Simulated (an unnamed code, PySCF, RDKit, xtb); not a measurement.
**C8H6BF3Se: ranking a sample of isomers**

A sample of isomers of C8H6BF3Se is drawn. Aim: find which of them has the lowest free energy at 298.15 K, then its properties. The sample is small against all isomers, and the most stable one of this formula need not be in it. One structure proposed beforehand is put among the starts (marked given), to see whether the search confirms or beats it.

Plan: many cheap relaxations first (GFN2-xTB), then density-functional screening, relaxation at r2SCAN-D4/def2-SVP, vibrations (at GFN2-xTB) and a final energy. The numbers are computed, not measured.

4 further runs of the same task are left out: 4 set aside as unsound or not needed.

## 1. Drawing up candidates

Isomers were drawn by moving bonds and hydrogen atoms under normal valences; this is a sample, not all of them. O–O, O–halogen and N–halogen bonds and N–N–N chains are not drawn. That gives 40 candidates.

c002 CC1=C(F)B2C=CC=C([Se]2)C1(F)F; c006 C#C[Se]B(C#CC)C(F)(F)C(=C)F; c042 C=C1[C@H](F)B2C=C([SeH])[C@@]1(F)C=C2F; c050 C=C1[C@H](F)B2C=C([SeH])[C@]1(F)C=C2F; c070 C#CB(C#CC)[Se]C(=C)C(F)(F)F; c071 FC(F)(F)/C=C1\C=C/BC#CC[Se]1; c084 FC(F)(F)CC#C[C@@H]1[Se]B2C=C[C@H]21; c121 C=CB1[Se]C(C)=C1C#CC(F)(F)F; c136 Cc1b[se]c(C)c1C#CC(F)(F)F; c147 C=C(C#CC)C1=C(C(F)(F)F)B[Se]1; c159 C#C[Se]B(C#CC)C(=C)C(F)(F)F; c161 C#CB([Se]C(=C)C(F)F)C(F)=C=C; c163 FCC#CC1=CB[Se]/C1=C\C(F)F; c182 C#CB(F)C[C@]1(C#CC)[Se]C1(F)F; c185 C=C1[Se]B2C(F)=C[C@]1(F)C(=C)[C@H]2F; c209 FC(F)(F)C=C=CB1C=CC=C[Se]1; c289 CC1=CC=CB(C#CC(F)(F)F)[Se]1; c348 F/C1=C\C=C/B2C=C[C@@H]1C(F)(F)[Se]2; c366 CC#CB1C=C/C(=C\C(F)(F)F)[Se]1; c384 CC#CB1C=C/C(=C/C(F)(F)F)[Se]1; c403 F/C1=C\C(=C/C(F)F)[Se]CC#CB1; c447 C=C(C#CCF)C1=C(C(F)F)B[Se]1; c457 FC(F)(F)CC#CB1C=C[C@@H]1C=[Se]; c463 FC(F)(F)CC#CB1C=CC=C[Se]1; c475 FC(F)(F)/C=C1\C=C\BC#CC[Se]1; c481 C#CB1C[C@](C#CC)(C(F)(F)F)[Se]1; c487 C=CB(C#CC)[Se]C#CC(F)(F)F; c516 C=C1[Se]B2C(F)=C[C@]1(F)C(=C)[C@@H]2F; c554 CC#CB1C=CC=C(C(F)(F)F)[Se]1; c558 C=C=B[Se]/C(C)=C/C#CC(F)(F)F; c598 C=C=B[Se]/C(C)=C\C#CC(F)(F)F; c734 F/C1=C\C(=C\C(F)F)[Se]CC#CB1; c741 C#CB1[Se]C(=C)C(F)(F)C(=C)[C@@H]1F; c745 F[C@@H]1C=C=CB2C=C[C@H]1C(F)(F)[Se]2; c749 FCC#CC1=CB[Se]/C1=C/C(F)F; c816 FC(F)(F)CC#C[C@@H]1[Se]B2C=C[C@@H]21; c854 C#CB1[Se]C=C(C(F)(F)C=C)[C@@H]1F; c870 C#CB1[Se]C(=C)C(F)(F)C(C)=C1F; c942 F/C1=C\C=C\B2C=C[C@H]1C(F)(F)[Se]2; c956 C=CC1=C(C(F)(F)F)B(C#CC)[Se]1.

Candidates are built by distance geometry, with a force field where one applies, in up to four conformers (letters a to d).

## 2. Cheap relaxation of all starts

All 66 starts are relaxed the same way. One of them, c403a (drawn by moving bonds, embedded by distance geometry and UFF), in full:

The input, start.xyz:

```xyz
19
c403a
C     -1.460205     0.179428     1.559607
C     -1.059640    -0.343210     0.393329
C     -1.347185     0.340788    -0.908173
C     -1.455497    -0.344104    -2.053325
C     -1.403473    -1.827515    -2.089311
C      0.478582     2.652043    -0.655945
C      0.710422     2.175416     0.711221
C      0.560081     1.578945     1.709534
B     -0.278985     0.575587     2.530614
F     -2.575430     0.823441     1.686762
F     -1.731674    -2.242774    -3.350232
F     -0.112986    -2.252676    -1.855991
Se    -1.431390     2.301374    -1.016573
H     -0.129526    -0.935442     0.355223
H     -1.646610     0.212514    -2.935729
H     -2.105030    -2.273382    -1.358086
H      1.134633     2.078809    -1.362168
H      0.695647     3.759911    -0.716172
H     -0.541808     0.961785     3.704006
```

The run is started by

```bash
xtb start.xyz --gfn 2 --opt
```

Log, shortened:

```text
* xtb version 6.7.1
[...]
          :  # basis functions                  64          :
[...]
          :  # electrons                        68          :
[...]
          :  Hamiltonian                  GFN2-xTB          :
[...]
          :  net charge                          0          :
          :  unpaired electrons                  0          :
[...]
   *** convergence criteria satisfied after 15 iterations ***
[...]
   *** GEOMETRY OPTIMIZATION CONVERGED AFTER 22 ITERATIONS ***
[...]
   *** convergence criteria satisfied after 3 iterations ***
[...]
         ::                     SUMMARY                     ::
         :::::::::::::::::::::::::::::::::::::::::::::::::::::
         :: total energy             -38.637255464249 Eh    ::
         :: gradient norm              0.000710893192 Eh/a0 ::
         :: HOMO-LUMO gap              1.736654445080 eV    ::
         ::.................................................::
         :: SCC energy               -39.060138394996 Eh    ::
         :: -> isotropic ES            0.059269785910 Eh    ::
         :: -> anisotropic ES         -0.001005867501 Eh    ::
         :: -> anisotropic XC         -0.001256698101 Eh    ::
         :: -> dispersion             -0.019438615834 Eh    ::
         :: repulsion energy           0.422882930747 Eh    ::
         :: add. restraining           0.000000000000 Eh    ::
         :: total charge               0.000000000000 e     ::
         :::::::::::::::::::::::::::::::::::::::::::::::::::::
[...]
        34        2.0000           -0.3756304             -10.2214 (HOMO)
        35                         -0.3118095              -8.4848 (LUMO)
[...]
          | TOTAL ENERGY              -38.637255464249 Eh   |
          | GRADIENT NORM               0.000710893192 Eh/α |
          | HOMO-LUMO GAP               1.736654445080 eV   |
           -------------------------------------------------
[...]
```

## 3. Distinct minima at GFN2-xTB

62 of the 66 relaxations converged; 4 ended on a minimum already found. 58 distinct structures remain, the lowest 22 here:

```tsv
label	start	SMILES after	spin	energy (kcal/mol)	note
c554a	given	CC#CB1C=CC=C(C(F)(F)F)[Se]1	singlet	0.0	
c463a	drawn	FC(F)(F)CC#CB1C=CC=C[Se]1	singlet	2.2	
c289a	drawn	CC1=CC=CB(C#CC(F)(F)F)[Se]1	singlet	5.4	
c348a	drawn	F/C1=C\C=C/B2C=C[C@@H]1C(F)(F)[Se]2	singlet	8.5	
c384a	drawn	CC#CB1C=C/C(=C/C(F)(F)F)[Se]1	singlet	8.6	
c366a	drawn	CC#CB1C=C/C(=C\C(F)(F)F)[Se]1	singlet	8.6	
c209c	drawn	FC(F)(F)C=C=CB1C=CC=C[Se]1	singlet	8.6	
c209a	drawn	FC(F)(F)C=C=CB1C=CC=C[Se]1	singlet	8.9	
c163a	drawn	FCC#CC1=CB[Se]/C1=C\C(F)F	singlet	13.4	
c163b	drawn	FCC#CC1=CB[Se]/C1=C\C(F)F	singlet	14.6	
c749b	drawn	FCC#CC1=CB[Se]/C1=C/C(F)F	singlet	14.7	
c749a	drawn	FCC#CC1=CB[Se]/C1=C/C(F)F	singlet	14.7	
c749c	drawn	FCC#CC1=CB[Se]/C1=C/C(F)F	singlet	17.2	
c002a	drawn	[CH3][C]1[C]([F])[B]23[CH][CH][CH][C]2([Se]3)[C]1([F])[F] ‡	singlet	18.4	bonds changed
c870a	drawn	C#CB1[Se]C(=C)C(F)(F)C(C)=C1F	singlet	22.1	
c182a	drawn	C#CB(F)C[C@]1(C#CC)[Se]C1(F)F	singlet	23.6	
c182b	drawn	C#CB(F)C[C@]1(C#CC)[Se]C1(F)F	singlet	24.6	
c182c	drawn	C#CB(F)C[C@]1(C#CC)[Se]C1(F)F	singlet	24.7	
c516a	drawn	C=C1[Se]B2C(F)=C[C@]1(F)C(=C)[C@@H]2F	singlet	26.6	
c185a	drawn	C=C1[Se]B2C(F)=C[C@]1(F)C(=C)[C@H]2F	singlet	27.9	
c745a	drawn	F[C@@H]1C=C=CB2C=C[C@H]1C(F)(F)[Se]2	singlet	28.2	
c956a	drawn	C=CC1=C(C(F)(F)F)B(C#CC)[Se]1	singlet	28.4
```

‡ marks the bonded skeleton alone, with all bonds drawn single: no Lewis structure was assigned that passes a check against the bond lengths.

## 4. Screening with a density functional

A choice of the minima (the low ones first, few conformers of a pattern, up to a cap) and the lowest that fell apart get a single point at r2SCAN-D4/def2-SVP on the tight-binding geometry, and one at HF/STO-3G for comparison. The lowest singlets are also tried as triplets at the same geometry (label ending in t). Within 30 kcal/mol but not screened, among others: c749c, c002a, c870a, c182a, c182b, c182c, c516a, c185a, c745a, c956a and 1 more. The first, c554a:

The input, input.yaml:

```yaml
crystal:
  periodic: [false, false, false]
  atoms:
    - {symbol: C, position_ang: [-4.691370, 0.539980, 0.007390]}
    - {symbol: C, position_ang: [-3.265670, 0.318170, -0.005360]}
    - {symbol: C, position_ang: [-2.071410, 0.132400, -0.011400]}
    - {symbol: C, position_ang: [-0.009070, -1.527790, -0.007130]}
    - {symbol: C, position_ang: [1.316260, -1.833670, -0.003080]}
    - {symbol: C, position_ang: [2.371230, -0.884390, -0.009600]}
    - {symbol: C, position_ang: [2.215590, 0.463920, -0.031270]}
    - {symbol: C, position_ang: [3.433200, 1.334320, 0.000980]}
    - {symbol: B, position_ang: [-0.592080, -0.120970, -0.016380]}
    - {symbol: F, position_ang: [4.453100, 0.840000, -0.718430]}
    - {symbol: F, position_ang: [3.908390, 1.497310, 1.251970]}
    - {symbol: F, position_ang: [3.194080, 2.567540, -0.470330]}
    - {symbol: Se, position_ang: [0.600050, 1.392940, -0.033100]}
    - {symbol: H, position_ang: [-4.930800, 1.477850, -0.493630]}
    - {symbol: H, position_ang: [-5.044170, 0.591640, 1.037610]}
    - {symbol: H, position_ang: [-5.204180, -0.277700, -0.499210]}
    - {symbol: H, position_ang: [-0.692390, -2.369090, -0.000920]}
    - {symbol: H, position_ang: [1.626540, -2.871230, 0.006930]}
    - {symbol: H, position_ang: [3.382720, -1.271230, -0.005040]}
basis:
  gaussian:
    orbitals: def2-SVP
hamiltonian:
  xc: {name: r2SCAN}
  dispersion: d4
scf:
  lower_state_search: "off"
```

The run is started by

```bash
dft run input.yaml --threads 8 --pin off --max-ram 13920MiB --events-out events.jsonl --progress --plain --runs-dir runs
```

Log, shortened:

```text
Warning: RAYON_NUM_THREADS=8 ignored (pool sized by the plan → 8); use --threads N
Functional definition: r2SCAN
  name "r2SCAN"
[...]
2556 factors; their error is unknown
[...]
mean field -82539.99981365 eV, -3033.2890455304 hartree, gradient 9.6e-6 eV, S^2 0.000000; 0 other end points of the search recorded, 0 dependent functions left out
reference -82539.99982569 eV, -3033.2890459728 hartree; 60, 60 occupied and 170, 170 virtual orbitals, 2556 factors
Total energy: -82540.16541602 eV, -3033.2951313050 hartree
Checks for a lower state left out: stability, starts, cluster_reference, orbital_swaps, neighbouring_geometries, increment
```

Run time: 3.6 s. Hardware: 8 threads of Arm Neoverse V1, shared host; peak memory 0.42 GiB.

Relative energies in kcal/mol, each column from its lowest structure that stays in one piece:

```tsv
label	SMILES	spin	GFN2-xTB	HF/STO-3G	r2SCAN-D4/def2-SVP
c554a	CC#CB1C=CC=C(C(F)(F)F)[Se]1	singlet	0.0	0.2	0.0
c463a	FC(F)(F)CC#CB1C=CC=C[Se]1	singlet	2.2	0.0	0.3
c209c	FC(F)(F)C=C=CB1C=CC=C[Se]1	singlet	8.6	18.8	3.2
c209a	FC(F)(F)C=C=CB1C=CC=C[Se]1	singlet	8.9	19.6	3.5
c289a	CC1=CC=CB(C#CC(F)(F)F)[Se]1	singlet	5.4	2.3	5.7
c366a	CC#CB1C=C/C(=C\C(F)(F)F)[Se]1	singlet	8.6	8.3	9.1
c384a	CC#CB1C=C/C(=C/C(F)(F)F)[Se]1	singlet	8.6	8.7	9.7
c348a	F/C1=C\C=C/B2C=C[C@@H]1C(F)(F)[Se]2	singlet	8.5	20.0	26.0
c163a	FCC#CC1=CB[Se]/C1=C\C(F)F	singlet	13.4	39.7	44.5
c163b	FCC#CC1=CB[Se]/C1=C\C(F)F	singlet	14.6	41.0	46.9
c749b	FCC#CC1=CB[Se]/C1=C/C(F)F	singlet	14.7	43.6	47.3
c749a	FCC#CC1=CB[Se]/C1=C/C(F)F	singlet	14.7	43.7	47.3
c554at	CC#CB1C=CC=C(C(F)(F)F)[Se]1	triplet	–	–	61.7
c463at	FC(F)(F)CC#CB1C=CC=C[Se]1	triplet	–	–	65.6
c209ct	FC(F)(F)C=C=CB1C=CC=C[Se]1	triplet	–	–	69.2
```

Measured from c554a, GFN2-xTB misplaces c749b by 33 kcal/mol against r2SCAN-D4/def2-SVP, so minima dropped on its energies alone could hide the lowest isomer.

## 5. Patterns that tight binding lost

The first, c558ar:

The input, input.yaml:

```yaml
crystal:
  periodic: [false, false, false]
  atoms:
    - {symbol: C, position_ang: [0.384104, -1.532034, -1.495292]}
    - {symbol: C, position_ang: [1.564278, -2.063989, -1.858175]}
    - {symbol: C, position_ang: [0.511074, 1.801155, 0.575481]}
    - {symbol: C, position_ang: [-0.809068, 1.238007, 1.048585]}
    - {symbol: C, position_ang: [1.649565, 1.217030, 0.678921]}
    - {symbol: C, position_ang: [1.811152, -0.066622, 1.334403]}
    - {symbol: C, position_ang: [1.911250, -1.200837, 1.883666]}
    - {symbol: C, position_ang: [1.994157, -2.497673, 2.547258]}
    - {symbol: B, position_ang: [-0.206172, -0.165181, -3.604080]}
    - {symbol: F, position_ang: [3.307755, -2.647920, 2.904149]}
    - {symbol: F, position_ang: [1.562243, -3.457825, 1.670779]}
    - {symbol: F, position_ang: [1.184707, -2.513712, 3.676753]}
    - {symbol: Se, position_ang: [0.450610, 3.503791, -0.344651]}
    - {symbol: H, position_ang: [-0.181135, -2.058931, -0.731747]}
    - {symbol: H, position_ang: [0.102784, -0.578151, -1.878806]}
    - {symbol: H, position_ang: [-0.743535, 1.088030, 2.149710]}
    - {symbol: H, position_ang: [-0.970695, 0.227317, 0.580283]}
    - {symbol: H, position_ang: [-1.644671, 1.899480, 0.872678]}
    - {symbol: H, position_ang: [2.563988, 1.616527, 0.254506]}
basis:
  gaussian:
    orbitals: def2-SVP
hamiltonian:
  xc: r2scan
  dispersion: d4
scf:
  lower_state_search: off
relax:
  f_tol: 0.01
```

The run is started by

```bash
dft run input.yaml --threads 8 --pin off --max-ram 13920MiB --events-out events.jsonl --progress --plain --runs-dir runs
```

Log, shortened:

```text
Warning: RAYON_NUM_THREADS=8 ignored (pool sized by the plan → 8); use --threads N
[...]
[... 2 set-up lines as earlier in the session ...]
[...]
2556 factors; their error is unknown
[...]
mean field -82525.98155034 eV, -3032.7738838557 hartree, gradient 1.0e-5 eV, S^2 0.000000; 0 other end points of the search recorded, 0 dependent functions left out
[...]
reference -82525.98156283 eV, -3032.7738843146 hartree; 60, 60 occupied and 170, 170 virtual orbitals, 2556 factors
[...]
Atom 15 at     0.145221    -1.087420     1.416469 Å, force    -0.000104    -0.001320     0.000001 eV/Å
Atom 16 at     0.077516    -1.460072    -0.338349 Å, force     0.000084    -0.001710    -0.000525 eV/Å
Atom 17 at    -0.792092    -0.058552     0.282772 Å, force     0.000606     0.001512    -0.000364 eV/Å
Atom 18 at     3.174418     1.057691     0.818319 Å, force     0.001036     0.000409     0.000184 eV/Å
Dipole moment:    -0.295621     0.062147    -0.556239 e Å
Checks for a lower state left out: stability, starts, cluster_reference, orbital_swaps, neighbouring_geometries, increment
```

It took 5.6 min on 8 threads of Arm Neoverse V1, shared host; peak memory 0.46 GiB.

Energies at r2SCAN-D4/def2-SVP after that relaxation, from the lowest structure of the screen (which was not relaxed at this level):

```tsv
label	SMILES	spin	energy (kcal/mol)
c558ar	C=C=B[Se]/C(C)=C/C#CC(F)(F)F	singlet	82.9
```

(Continued in part 2 of 3.)
